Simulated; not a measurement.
Molecular dynamics of MgH7Cl2O12

Input:

```yaml
crystal:
  lattice:
    - [5.7401, -4.0008, 0.0]
    - [5.7401, 4.0008, 0.0]
    - [-2.254186, 0.0, 5.491658]
  atoms:
    - { symbol: Mg, position: [-0.02755615, 0.0147354, 0.00066528] }
    - { symbol: H, position: [0.72918219, 0.36743106, 0.14516077] }
    - { symbol: H, position: [0.57445868, 0.27065851, 0.85869701] }
    - { symbol: H, position: [0.29788074, 0.65532759, 0.84165856] }
    - { symbol: H, position: [0.40081519, 0.74520033, 0.14686965] }
    - { symbol: H, position: [1.09628737, 0.87073007, 0.29124478] }
    - { symbol: H, position: [0.25997585, 0.0359227, 0.72239478] }
    - { symbol: H, position: [0.80262538, 0.95463935, 0.37159836] }
    - { symbol: Cl, position: [0.32254146, 0.29331942, 0.36345748] }
    - { symbol: Cl, position: [0.67333359, 0.69432911, 0.62353726] }
    - { symbol: O, position: [0.21507826, 0.12863357, 0.29120301] }
    - { symbol: O, position: [0.76610009, 0.86268064, 0.67069235] }
    - { symbol: O, position: [0.20524758, 0.45428696, 0.22657573] }
    - { symbol: O, position: [0.47710212, 0.79006503, 0.70329906] }
    - { symbol: O, position: [0.81238166, 0.54502134, 0.76365591] }
    - { symbol: O, position: [0.51867245, 0.21081373, 0.2904574] }
    - { symbol: O, position: [0.35365847, 0.35821206, 0.61000157] }
    - { symbol: O, position: [0.62621159, 0.61451458, 0.35421765] }
    - { symbol: O, position: [0.72525805, 0.28211175, -0.00024649] }
    - { symbol: O, position: [0.28478452, 0.75939174, 0.02030905] }
    - { symbol: O, position: [0.92886573, 0.90337821, 0.27166384] }
    - { symbol: O, position: [0.11343382, 0.10060393, 0.81617193] }
basis:
  ecutwfc: 420.0
kpoints:
  mp_grid: { grid: [2, 2, 2] }
hamiltonian:
  xc: pbesol
scf:
  occupations: { method: fermi_dirac, width: 0.05 }
  lower_state_search: "off"
md:
  timestep: 0.5
  n_steps: 130
  ensemble: nvt_nose_hoover
  temperature: 1920.0
  initial_velocities: maxwell_boltzmann
  seed: 901748
  nose_hoover: { tau: 200.0, chain_length: 5 }
```

Run as:

```bash
$ dft run input.yaml --threads 1 --pin off --max-ram 3072MiB --backend cpu --events-out ev --progress --plain --runs-dir out
```

It goes on from the last frame of an earlier run, with new velocities.

Output, in part (step lines):

```
md step     0: t =     0.00 fs  T =  1920.0 K  F+E_penalty+E_count = -10853.38498164 eV  E_kin = 5.211763 eV  conserved = -10848.17321848 eV  (21 SCF iters)
md step     1: t =     0.50 fs  T =  2096.6 K  F+E_penalty+E_count = -10853.87775786 eV  E_kin = 5.691014 eV  conserved = -10848.18674292 eV  (17 SCF iters)
md step     2: t =     1.00 fs  T =  2282.2 K  F+E_penalty+E_count = -10854.39163843 eV  E_kin = 6.194872 eV  conserved = -10848.19675750 eV  (17 SCF iters)
md step     3: t =     1.50 fs  T =  2419.3 K  F+E_penalty+E_count = -10854.76814985 eV  E_kin = 6.566972 eV  conserved = -10848.20114629 eV  (16 SCF iters)
md step     4: t =     2.00 fs  T =  2484.7 K  F+E_penalty+E_count = -10854.94290205 eV  E_kin = 6.744651 eV  conserved = -10848.19817363 eV  (16 SCF iters)
md step     5: t =     2.50 fs  T =  2496.5 K  F+E_penalty+E_count = -10854.96704831 eV  E_kin = 6.776637 eV  conserved = -10848.19026294 eV  (13 SCF iters)
md step     6: t =     3.00 fs  T =  2493.3 K  F+E_penalty+E_count = -10854.95713003 eV  E_kin = 6.767899 eV  conserved = -10848.18898663 eV  (13 SCF iters)
md step     7: t =     3.50 fs  T =  2487.6 K  F+E_penalty+E_count = -10854.94642144 eV  E_kin = 6.752484 eV  conserved = -10848.19357266 eV  (13 SCF iters)
[... lines left out ...]
md step   130: t =    65.00 fs  T =  1692.0 K  F+E_penalty+E_count = -10852.81702141 eV  E_kin = 4.592757 eV  conserved = -10848.18847362 eV  (16 SCF iters)
```

The steps, from the saved trajectory:

```tsv
time (fs)	T (K)	potential energy less start (eV)	conserved less start (meV/atom)
0.0	1920	0.000	0.00
2.0	2485	-1.558	-1.13
4.0	2471	-1.514	-0.75
6.0	2626	-1.941	-1.09
8.0	2156	-0.655	-0.52
10.0	1639	0.759	-0.01
12.0	1940	-0.076	-0.81
14.0	1863	0.135	-0.61
16.0	1780	0.366	-0.34
18.0	1880	0.079	-1.01
20.0	1489	1.156	-0.22
22.0	1768	0.385	-0.90
24.0	2030	-0.322	-0.58
26.0	2302	-1.067	-0.91
28.0	2142	-0.622	-0.38
30.0	1939	-0.080	-0.74
32.0	1758	0.418	-0.38
34.0	2098	-0.515	-0.81
36.0	2131	-0.595	-0.40
38.0	2183	-0.745	-0.66
40.0	2210	-0.821	-0.79
42.0	1921	-0.026	-0.19
44.0	2397	-1.344	-1.28
46.0	2277	-1.007	-0.64
48.0	1977	-0.192	-0.52
50.0	1850	0.143	-0.86
52.0	1323	1.593	0.03
54.0	1718	0.510	-0.47
56.0	1997	-0.271	-1.40
58.0	1708	0.532	-0.55
60.0	1783	0.315	-1.05
62.0	1374	1.443	-0.17
64.0	1439	1.271	-0.01
```

All steps were run. The conserved energy stayed within 1.9 meV per atom of its start (net change -0.69 meV per atom), so the integration is sound. A run of 0.065 ps of so small a system gives no equilibrium averages. Limits of this set-up: coarse k mesh, odd electron count without spin.

Mean squared displacements from the first frame to the last, about the centre of mass: Mg 0.03 Å², H 2.21 Å², Cl 0.06 Å², O 0.39 Å².

Last frame:

```xyz
22
Lattice="5.7401 -4.0008 0.0000 5.7401 4.0008 0.0000 -2.2542 0.0000 5.4917" Properties=species:S:1:pos:R:3
Mg 0.029 0.270 -0.093
H 6.258 -1.277 0.556
H 3.320 -1.498 4.487
H 2.806 2.254 4.310
H 4.346 1.569 0.271
H 9.760 0.992 1.787
H -0.681 0.428 4.211
H 10.637 -0.276 2.506
Cl 2.649 0.044 2.072
Cl 6.611 -0.133 3.445
O 1.356 0.637 1.559
O 8.084 0.199 3.586
O 3.623 0.538 1.035
O 5.870 0.955 3.900
O 6.363 -1.457 4.185
O 3.102 -1.394 2.093
O 2.734 0.253 3.483
O 6.480 -0.297 2.030
O 5.530 -1.649 -0.144
O 4.866 2.500 -0.227
O 10.048 0.080 1.615
O -0.513 -0.668 4.402
```

Run time: 16 min on 1 thread of Intel(R) Xeon(R) Platinum 8259CL CPU @ 2.50GHz (Skylake/Cascade Lake) (shared host), peak memory 0.69 GiB.
